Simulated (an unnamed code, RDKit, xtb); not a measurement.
# C3H11AlSi: ranking a sample of isomers

A sample of isomers of C3H11AlSi is drawn. Aim: find which of them has the lowest free energy at 298.15 K, then its properties. The sample is small against all isomers, and the most stable one of this formula need not be in it.

Plan: many cheap relaxations first (GFN2-xTB), then density-functional screening, relaxation at PBE-D3(BJ)/def2-SVP, vibrations (at GFN2-xTB) and a final energy. The numbers are computed, not measured.

## Step 1: Drawing up candidates

Isomers were taken from a list of plausible structures; this is a sample, not all of them. That gives 4 candidates.

| label | SMILES | spin |
| --- | --- | --- |
| c328 | C[CH2][Al]([CH3])[SiH3] | singlet |
| c450 | [CH3][Al]([CH3])[CH2][SiH3] | singlet |
| c460 | C[CH2][AlH][CH2][SiH3] | singlet |
| c919 | [CH3][AlH][C@@H](C)[SiH3] | singlet |

Candidates are built by distance geometry, with a force field where one applies, in up to four conformers (letters a to d).

## Step 2: Cheap relaxation of all starts

All 14 starts are relaxed the same way. One of them, c328d (taken from a list of positional isomers, embedded by distance geometry and UFF), in full:

Input file start.xyz:

```xyz
16
c328d
C     -1.593087    -0.005869    -0.574703
C     -0.915533     1.131088    -1.374086
C      1.222003     2.106635     1.062478
Al     1.012464     1.424510    -0.768736
Si     2.485054    -0.301350    -1.340040
H     -1.011531    -0.909032    -0.799409
H     -2.631871    -0.087122    -0.959911
H     -1.561929     0.234763     0.459712
H     -1.466903     2.097121    -1.197280
H     -0.921746     0.920480    -2.454102
H      0.958612     1.437052     1.797300
H      0.618769     3.058520     1.166725
H      2.332517     2.438856     1.217551
H      3.886575     0.124442    -1.073560
H      2.151914    -1.517841    -0.592636
H      2.360769    -0.618419    -2.802654
```

The run is started by

```bash
$ xtb start.xyz --gfn 2 --opt
```

The log of the run, shortened:

```text
* xtb version 6.7.1
[...]
          :  # basis functions                  43          :
[...]
          :  # electrons                        30          :
[...]
          :  Hamiltonian                  GFN2-xTB          :
[...]
          :  net charge                          0          :
          :  unpaired electrons                  0          :
[...]
   *** convergence criteria satisfied after 14 iterations ***
[...]
   *** GEOMETRY OPTIMIZATION CONVERGED AFTER 88 ITERATIONS ***
[...]
   *** convergence criteria satisfied after 3 iterations ***
[...]
         ::                     SUMMARY                     ::
         :::::::::::::::::::::::::::::::::::::::::::::::::::::
         :: total energy             -14.776102610048 Eh    ::
         :: gradient norm              0.000902615914 Eh/a0 ::
         :: HOMO-LUMO gap              3.545494080983 eV    ::
         ::.................................................::
         :: SCC energy               -14.966287679625 Eh    ::
         :: -> isotropic ES            0.031450173657 Eh    ::
         :: -> anisotropic ES          0.004729021647 Eh    ::
         :: -> anisotropic XC          0.002769057231 Eh    ::
         :: -> dispersion             -0.008669514500 Eh    ::
         :: repulsion energy           0.190185069577 Eh    ::
         :: add. restraining           0.000000000000 Eh    ::
         :: total charge              -0.000000000000 e     ::
         :::::::::::::::::::::::::::::::::::::::::::::::::::::
[...]
        15        2.0000           -0.3406971              -9.2708 (HOMO)
        16                         -0.2104026              -5.7253 (LUMO)
[...]
     #   Z          covCN         q      C6AA      α(0)
     1   6 C        3.784    -0.093    22.298     6.726
     2   6 C        3.653    -0.169    24.148     7.057
     3   6 C        3.607    -0.222    25.571     7.307
     4  13 Al       2.604     0.199    98.036    20.238
     5  14 Si       3.637     0.364   101.056    19.281
     6   1 H        0.924     0.035     2.519     2.482
     7   1 H        0.924     0.029     2.601     2.522
     8   1 H        0.924     0.028     2.610     2.526
     9   1 H        0.923     0.033     2.540     2.493
    10   1 H        0.923     0.030     2.593     2.518
    11   1 H        0.924     0.047     2.356     2.400
    12   1 H        0.924     0.052     2.298     2.371
    13   1 H        0.924     0.045     2.379     2.412
    14   1 H        0.913    -0.131     6.782     4.074
[...]
     #   Z sym  total        # sym  WBO       # sym  WBO       # sym  WBO
 ---------------------------------------------------------------------------
     1   6 C    3.995 --     2 C    0.991     7 H    0.983     8 H    0.977
                             6 H    0.970
     2   6 C    3.901 --     1 C    0.991     4 Al   0.959     9 H    0.924
                            10 H    0.923
     3   6 C    3.895 --     4 Al   1.035    13 H    0.921    11 H    0.919
                            12 H    0.916
     4  13 Al   3.578 --     3 C    1.035     2 C    0.959     5 Si   0.894
     5  14 Si   3.583 --     4 Al   0.894    15 H    0.859    16 H    0.859
                            14 H    0.854
     6   1 H    0.998 --     1 C    0.970
     7   1 H    0.998 --     1 C    0.983
     8   1 H    0.999 --     1 C    0.977
     9   1 H    0.998 --     2 C    0.924
[...]
molecular dipole:
                 x           y           z       tot (Debye)
 q only:       -0.071       0.203       0.183
   full:       -0.240       0.354       0.296       1.322
molecular quadrupole (traceless):
[...]
          | TOTAL ENERGY              -14.776102610048 Eh   |
          | GRADIENT NORM               0.000902615914 Eh/α |
          | HOMO-LUMO GAP               3.545494080983 eV   |
           -------------------------------------------------
[...]
```

## Step 3: Distinct minima at GFN2-xTB

14 of the 14 relaxations converged; 2 ended on a minimum already found. 12 distinct structures remain:

| label | start | SMILES after | spin | energy (kcal/mol) |
| --- | --- | --- | --- | --- |
| c919c | drawn | [CH3][AlH][C@@H](C)[SiH3] | singlet | 0.0 |
| c460c | drawn | C[CH2][AlH][CH2][SiH3] | singlet | 0.5 |
| c919b | drawn | [CH3][AlH][C@@H](C)[SiH3] | singlet | 0.6 |
| c460a | drawn | C[CH2][AlH][CH2][SiH3] | singlet | 0.8 |
| c919a | drawn | [CH3][AlH][C@@H](C)[SiH3] | singlet | 0.8 |
| c460d | drawn | C[CH2][AlH][CH2][SiH3] | singlet | 0.9 |
| c460b | drawn | C[CH2][AlH][CH2][SiH3] | singlet | 1.1 |
| c450c | drawn | [CH3][Al]([CH3])[CH2][SiH3] | singlet | 6.6 |
| c450b | drawn | [CH3][Al]([CH3])[CH2][SiH3] | singlet | 6.6 |
| c328d | drawn | C[CH2][Al]([CH3])[SiH3] | singlet | 7.9 |
| c328b | drawn | C[CH2][Al]([CH3])[SiH3] | singlet | 8.8 |
| c328c | drawn | C[CH2][Al]([CH3])[SiH3] | singlet | 9.1 |

## Step 4: Screening with a density functional

A choice of the minima (the low ones first, few conformers of a pattern, up to a cap) and the lowest that fell apart get a single point at r2SCAN-D4/def2-SVP on the tight-binding geometry, and one at HF/STO-3G for comparison. The lowest singlets are also tried as triplets at the same geometry (label ending in t). Within 40 kcal/mol but not screened, among others: c919a, c460d, c460b, c328c. The first, c919c:

Input file input.yaml:

```yaml
basis:
  gaussian: {orbitals: def2-SVP}
crystal:
  periodic: [false, false, false]
  atoms:
    - {symbol: C, position_ang: [2.051496, 0.364493, 2.765458]}
    - {symbol: C, position_ang: [0.465916, -0.707245, -0.287134]}
    - {symbol: C, position_ang: [-0.342618, -1.987269, -0.574306]}
    - {symbol: Al, position_ang: [1.146341, -0.957013, 1.588840]}
    - {symbol: Si, position_ang: [-0.574638, 0.861744, -0.554679]}
    - {symbol: H, position_ang: [1.554489, 1.342295, 2.777487]}
    - {symbol: H, position_ang: [3.093088, 0.557102, 2.480656]}
    - {symbol: H, position_ang: [2.078001, 0.010354, 3.803839]}
    - {symbol: H, position_ang: [0.872913, -2.381336, 2.150805]}
    - {symbol: H, position_ang: [1.294039, -0.657686, -1.012609]}
    - {symbol: H, position_ang: [-0.676423, -2.038011, -1.611394]}
    - {symbol: H, position_ang: [0.255736, -2.879895, -0.364173]}
    - {symbol: H, position_ang: [-1.224345, -2.031849, 0.068219]}
    - {symbol: H, position_ang: [0.262933, 2.056866, -0.409050]}
    - {symbol: H, position_ang: [-1.661671, 0.903414, 0.435966]}
    - {symbol: H, position_ang: [-1.173587, 0.868447, -1.896205]}
scf: {lower_state_search: off}
output: {orbitals: {seedname: orbitals}}
hamiltonian: {xc: {name: r2SCAN}, dispersion: d4}
```

The run is started by

```bash
$ dft run input.yaml --threads 2 --pin off --max-ram 5220MiB --events-out events.jsonl --progress --plain --runs-dir runs
```

The log of the run, shortened:

```text
Warning: RAYON_NUM_THREADS=2 ignored (pool sized by the plan → 2); use --threads N
Functional definition: r2SCAN
  name "r2SCAN"
[...]
1501 factors; their error is unknown
[...]
mean field -17754.25526676 eV, -652.4568467868 hartree, gradient 2.3e-6 eV, S^2 0.000000; 0 other end points of the search recorded, 0 dependent functions left out
reference -17754.25528026 eV, -652.4568472830 hartree; 28, 28 occupied and 105, 105 virtual orbitals, 1501 factors
Total energy: -17754.34431449 eV, -652.4601192306 hartree
Checks for a lower state left out: stability, starts, cluster_reference, orbital_swaps, neighbouring_geometries, increment
```

Wall time 5.7 s (2 threads of AMD EPYC (Zen 3), shared host); peak memory 0.17 GiB.

Relative energies in kcal/mol, each column from its lowest structure that stays in one piece:

| label | SMILES | spin | GFN2-xTB | HF/STO-3G | r2SCAN-D4/def2-SVP |
| --- | --- | --- | --- | --- | --- |
| c450c | [CH3][Al]([CH3])[CH2][SiH3] | singlet | 6.6 | 0.0 | 0.0 |
| c450b | [CH3][Al]([CH3])[CH2][SiH3] | singlet | 6.6 | 0.9 | 0.7 |
| c328b | C[CH2][Al]([CH3])[SiH3] | singlet | 8.8 | 13.6 | 14.3 |
| c328d | C[CH2][Al]([CH3])[SiH3] | singlet | 7.9 | 14.5 | 14.8 |
| c460a | C[CH2][AlH][CH2][SiH3] | singlet | 0.8 | 17.6 | 15.6 |
| c460c | C[CH2][AlH][CH2][SiH3] | singlet | 0.5 | 18.5 | 16.0 |
| c919c | [CH3][AlH][C@@H](C)[SiH3] | singlet | 0.0 | 20.8 | 16.9 |
| c919b | [CH3][AlH][C@@H](C)[SiH3] | singlet | 0.6 | 19.8 | 17.0 |
| c328bt | C[CH2][Al]([CH3])[SiH3] | triplet | – | – | 96.8 |
| c450ct | [CH3][Al]([CH3])[CH2][SiH3] | triplet | – | – | 111.6 |

Measured from c450c, GFN2-xTB misplaces c919c by 23 kcal/mol against r2SCAN-D4/def2-SVP, so minima dropped on its energies alone could hide the lowest isomer.

## Step 5: Third filter: density-functional geometries

4 candidates are relaxed at PBE-D3(BJ)/def2-SVP (chosen among the lowest in one piece, one conformer a pattern). The first, c450c:

Input file input.yaml:

```yaml
crystal:
  periodic: [false, false, false]
  atoms:
    - symbol: C
      position_ang: [-1.596401, 0.399676, 0.676307]
    - symbol: C
      position_ang: [0.153886, 3.071248, -0.686385]
    - symbol: C
      position_ang: [0.899413, -0.149708, -1.646182]
    - symbol: Al
      position_ang: [-0.203757, 1.113944, -0.558502]
    - symbol: Si
      position_ang: [2.459262, -0.772765, -0.757757]
    - symbol: H
      position_ang: [-2.365261, 1.146258, 0.905004]
    - symbol: H
      position_ang: [-2.113348, -0.476998, 0.271026]
    - symbol: H
      position_ang: [-1.178432, 0.086199, 1.639393]
    - symbol: H
      position_ang: [-0.546412, 3.586698, -1.352575]
    - symbol: H
      position_ang: [1.157431, 3.282808, -1.070293]
    - symbol: H
      position_ang: [0.072448, 3.572735, 0.284389]
    - symbol: H
      position_ang: [0.310221, -1.026386, -1.944434]
    - symbol: H
      position_ang: [1.216697, 0.334770, -2.579165]
    - symbol: H
      position_ang: [3.304037, 0.361773, -0.361432]
    - symbol: H
      position_ang: [2.092865, -1.522540, 0.450073]
    - symbol: H
      position_ang: [3.250196, -1.655921, -1.626488]
basis:
  gaussian: {orbitals: def2-SVP}
hamiltonian: {xc: pbe, dispersion: d3bj}
scf: {lower_state_search: "off"}
relax: {f_tol: 0.006}
```

The run is started by

```bash
$ dft run input.yaml --threads 2 --pin off --max-ram 5220MiB --events-out events.jsonl --progress --plain --runs-dir runs
```

The log of the run, shortened:

```text
Warning: RAYON_NUM_THREADS=2 ignored (pool sized by the plan → 2); use --threads N
[...]
Functional definition: PBE
  name "PBE"
[...]
1501 factors; their error is unknown
[...]
mean field -17745.59283405 eV, -652.1385082566 hartree, gradient 1.9e-6 eV, S^2 0.000000; 0 other end points of the search recorded, 0 dependent functions left out
[...]
reference -17745.59287922 eV, -652.1385099166 hartree; 28, 28 occupied and 105, 105 virtual orbitals, 1501 factors
relax step   1: F+E_penalty+E_count = -17745.91485000 eV  Δ(F+E_penalty+E_count) = +0.000e0 eV  max|allowed force component| = 8.640e-1 eV/Å  Δτ_max = 0.0000 Å  (20 SCF iters, accepted)
[...]
relax step   7: F+E_penalty+E_count = -17746.01386441 eV  Δ(F+E_penalty+E_count) = -4.534e-5 eV  max|allowed force component| = 7.388e-3 eV/Å  Δτ_max = 0.0194 Å  (20 SCF iters, accepted)
[...]
Atom 7 at    -1.077688     0.065796     1.600144 Å, force    -0.001118    -0.000905    -0.000008 eV/Å
Atom 8 at    -0.533138     3.535896    -1.389029 Å, force     0.001680    -0.001625     0.001082 eV/Å
Atom 9 at     1.196570     3.274591    -1.040494 Å, force    -0.001765     0.000731     0.000893 eV/Å
Atom 10 at     0.030641     3.566257     0.297182 Å, force    -0.000081     0.000105    -0.001561 eV/Å
Atom 11 at     0.260183    -1.016139    -1.944284 Å, force    -0.001177    -0.000539    -0.000358 eV/Å
Atom 12 at     1.205097     0.371064    -2.596031 Å, force     0.000120    -0.000122    -0.000014 eV/Å
Atom 13 at     3.284407     0.404474    -0.357125 Å, force     0.000346     0.000966    -0.000636 eV/Å
Atom 14 at     2.019601    -1.482221     0.499591 Å, force    -0.000847    -0.001031    -0.001790 eV/Å
Atom 15 at     3.250039    -1.691880    -1.589917 Å, force    -0.002536    -0.000586    -0.000788 eV/Å
Dipole moment:    -0.204880     0.088655    -0.102944 e Å
Checks for a lower state left out: stability, starts, cluster_reference, orbital_swaps, neighbouring_geometries, increment
```

Run time: 45 s. Hardware: 2 threads of AMD EPYC (Zen 3), shared host; peak memory 0.17 GiB.

Energy change by step (eV): 0.0000, -0.0895, -0.0985, -0.0988, -0.0989, -0.0990, -0.0990, -0.0990.

After the run. Bond lengths: C1–Al4 1.969 Å, C2–Al4 1.969 Å, C3–Al4 1.976 Å, C3–Si5 1.884 Å, C1–H6 1.110 Å, C1–H7 1.110 Å, C1–H8 1.114 Å, C2–H9 1.113 Å, C2–H10 1.110 Å, C2–H11 1.110 Å, C3–H12 1.112 Å, C3–H13 1.112 Å, Si5–H14 1.510 Å, Si5–H15 1.509 Å, Si5–H16 1.509 Å. Some angles: C1–Al4–C2 121.7°, C1–Al4–C3 119.0°, C2–Al4–C3 119.2°, Al4–C3–Si5 112.6°, Al4–C1–H6 113.2°, Al4–C1–H7 112.8°, Al4–C1–H8 109.4°, Al4–C2–H9 110.2°, Al4–C2–H10 112.8°, Al4–C2–H11 112.4°.

## Step 6: After refinement

| label | spin | r2SCAN-D4/def2-SVP (kcal/mol) | PBE-D3(BJ)/def2-SVP, relaxed (kcal/mol) | time |
| --- | --- | --- | --- | --- |
| c450c | singlet | 0.0 | 0.0 | 45 s |
| c328b | singlet | 14.3 | 10.6 | 33 s |
| c460a | singlet | 15.6 | 12.5 | 93 s |
| c919c | singlet | 16.9 | 13.7 | 1.8 min |

c450c: Bond lengths: C1–Al4 1.969 Å, C2–Al4 1.969 Å, C3–Al4 1.976 Å, C3–Si5 1.884 Å, C1–H6 1.110 Å, C1–H7 1.110 Å, C1–H8 1.114 Å, C2–H9 1.113 Å, C2–H10 1.110 Å, C2–H11 1.110 Å, C3–H12 1.112 Å, C3–H13 1.112 Å, Si5–H14 1.510 Å, Si5–H15 1.509 Å, Si5–H16 1.509 Å. Some angles: C1–Al4–C2 121.7°, C1–Al4–C3 119.0°, C2–Al4–C3 119.2°, Al4–C3–Si5 112.6°, Al4–C1–H6 113.2°, Al4–C1–H7 112.8°, Al4–C1–H8 109.4°, Al4–C2–H9 110.2°, Al4–C2–H10 112.8°, Al4–C2–H11 112.4°.

c328b: Bond lengths: C1–C2 1.536 Å, C2–Al4 1.980 Å, C3–Al4 1.972 Å, Al4–Si5 2.472 Å, C1–H6 1.110 Å, C1–H7 1.111 Å, C1–H8 1.110 Å, C2–H9 1.116 Å, C2–H10 1.116 Å, C3–H11 1.108 Å, C3–H12 1.112 Å, C3–H13 1.113 Å, Si5–H14 1.513 Å, Si5–H15 1.510 Å, Si5–H16 1.513 Å. Some angles: C1–C2–Al4 116.9°, C2–Al4–C3 120.1°, C2–Al4–Si5 119.5°, C3–Al4–Si5 120.4°, C1–C2–H9 110.8°, C1–C2–H10 110.8°, Al4–C2–H9 107.0°, Al4–C2–H10 107.1°, C2–C1–H6 111.9°, C2–C1–H7 112.6°.

c460a: Bond lengths: C1–C2 1.537 Å, C2–Al4 1.975 Å, C3–Al4 1.971 Å, C3–Si5 1.887 Å, C1–H6 1.111 Å, C1–H7 1.110 Å, C1–H8 1.111 Å, C2–H9 1.116 Å, C2–H10 1.115 Å, Al4–H11 1.606 Å, C3–H12 1.113 Å, C3–H13 1.111 Å, Si5–H14 1.509 Å, Si5–H15 1.509 Å, Si5–H16 1.508 Å. Some angles: C1–C2–Al4 116.8°, C2–Al4–C3 120.2°, Al4–C3–Si5 113.1°, C1–C2–H9 110.5°, C1–C2–H10 110.8°, Al4–C2–H9 106.5°, Al4–C2–H10 107.8°, C2–C1–H6 111.9°, C2–C1–H7 111.8°, C2–C1–H8 112.6°.

c919c: Bond lengths: C2–C3 1.545 Å, C1–Al4 1.967 Å, C2–Al4 1.982 Å, C2–Si5 1.893 Å, C1–H6 1.113 Å, C1–H7 1.112 Å, C1–H8 1.109 Å, Al4–H9 1.607 Å, C2–H10 1.117 Å, C3–H11 1.112 Å, C3–H12 1.110 Å, C3–H13 1.111 Å, Si5–H14 1.508 Å, Si5–H15 1.511 Å, Si5–H16 1.510 Å. Some angles: C3–C2–Al4 114.7°, C3–C2–Si5 111.9°, Al4–C2–Si5 108.4°, C1–Al4–C2 120.1°, C2–C3–H11 112.6°, C2–C3–H12 112.2°, C2–C3–H13 111.5°, C3–C2–H10 111.0°, Al4–C2–H10 106.1°, Si5–C2–H10 104.1°.

## Step 7: Vibrations and thermal terms

The lowest few in one piece go on as finalists. In this search the thermal terms come from GFN2-xTB at its own nearest minimum. The first, c450c:

Input file start.xyz:

```xyz
16
c450c
C     -1.562789     0.395249     0.653481
C      0.172130     3.051617    -0.676558
C      0.869647    -0.130033    -1.661441
Al    -0.195749     1.120494    -0.564219
Si     2.405283    -0.753130    -0.764383
H     -2.336549     1.138966     0.935260
H     -2.074841    -0.499210     0.240801
H     -1.077688     0.065796     1.600144
H     -0.533138     3.535896    -1.389029
H      1.196570     3.274591    -1.040494
H      0.030641     3.566257     0.297182
H      0.260183    -1.016139    -1.944284
H      1.205097     0.371064    -2.596031
H      3.284407     0.404474    -0.357125
H      2.019601    -1.482221     0.499591
H      3.250039    -1.691880    -1.589917
```

The run is started by

```bash
$ xtb start.xyz --gfn 2 --ohess tight
```

The log of the run, shortened:

```text
* xtb version 6.7.1
[...]
          :  # basis functions                  43          :
[...]
          :  # electrons                        30          :
[...]
          :  Hamiltonian                  GFN2-xTB          :
[...]
          :  net charge                          0          :
          :  unpaired electrons                  0          :
[...]
   *** convergence criteria satisfied after 13 iterations ***
[...]
   *** GEOMETRY OPTIMIZATION CONVERGED AFTER 12 ITERATIONS ***
[...]
   *** convergence criteria satisfied after 3 iterations ***
[...]
         ::                     SUMMARY                     ::
         :::::::::::::::::::::::::::::::::::::::::::::::::::::
         :: total energy             -14.778149031503 Eh    ::
         :: gradient norm              0.000076272016 Eh/a0 ::
         :: HOMO-LUMO gap              4.232294193000 eV    ::
         ::.................................................::
         :: SCC energy               -14.974069724387 Eh    ::
         :: -> isotropic ES            0.039927257166 Eh    ::
         :: -> anisotropic ES          0.006375158676 Eh    ::
         :: -> anisotropic XC          0.002402541897 Eh    ::
         :: -> dispersion             -0.008734869865 Eh    ::
         :: repulsion energy           0.195920692884 Eh    ::
         :: add. restraining           0.000000000000 Eh    ::
         :: total charge              -0.000000000000 e     ::
         :::::::::::::::::::::::::::::::::::::::::::::::::::::
[...]
        15        2.0000           -0.3570681              -9.7163 (HOMO)
        16                         -0.2015342              -5.4840 (LUMO)
[...]
molecular dipole:
                 x           y           z       tot (Debye)
 q only:       -0.112       0.063      -0.013
   full:       -0.315       0.178      -0.065       0.935
molecular quadrupole (traceless):
[...]
          | TOTAL ENERGY              -14.778149031503 Eh   |
          | TOTAL ENTHALPY            -14.650493056770 Eh   |
          | TOTAL FREE ENERGY         -14.697795107836 Eh   |
          | GRADIENT NORM               0.000076287837 Eh/α |
[...]
```

## Step 8: Zero-point energy and free-energy terms

As xtb prints them, at 298.15 K, with its own treatment of low modes:

| label | SMILES | spin | lowest mode (cm⁻¹) | zero-point (kcal/mol) | G − E (kcal/mol) |
| --- | --- | --- | --- | --- | --- |
| c450c | [CH3][Al]([CH3])[CH2][SiH3] | singlet | 32i | 72.9 | 50.4 |
| c328b | C[CH2][Al]([CH3])[SiH3] | singlet | 27i | 74.5 | 52.1 |
| c460a | C[CH2][AlH][CH2][SiH3] | singlet | 30 | 73.4 | 51.1 |
| c919c | [CH3][AlH][C@@H](C)[SiH3] | singlet | 45 | 73.1 | 50.9 |

c450c, c328b keep an imaginary mode, a small one that points to a nearly free motion; the harmonic terms are rough for it.

(Part 1 of 2 ends here.)
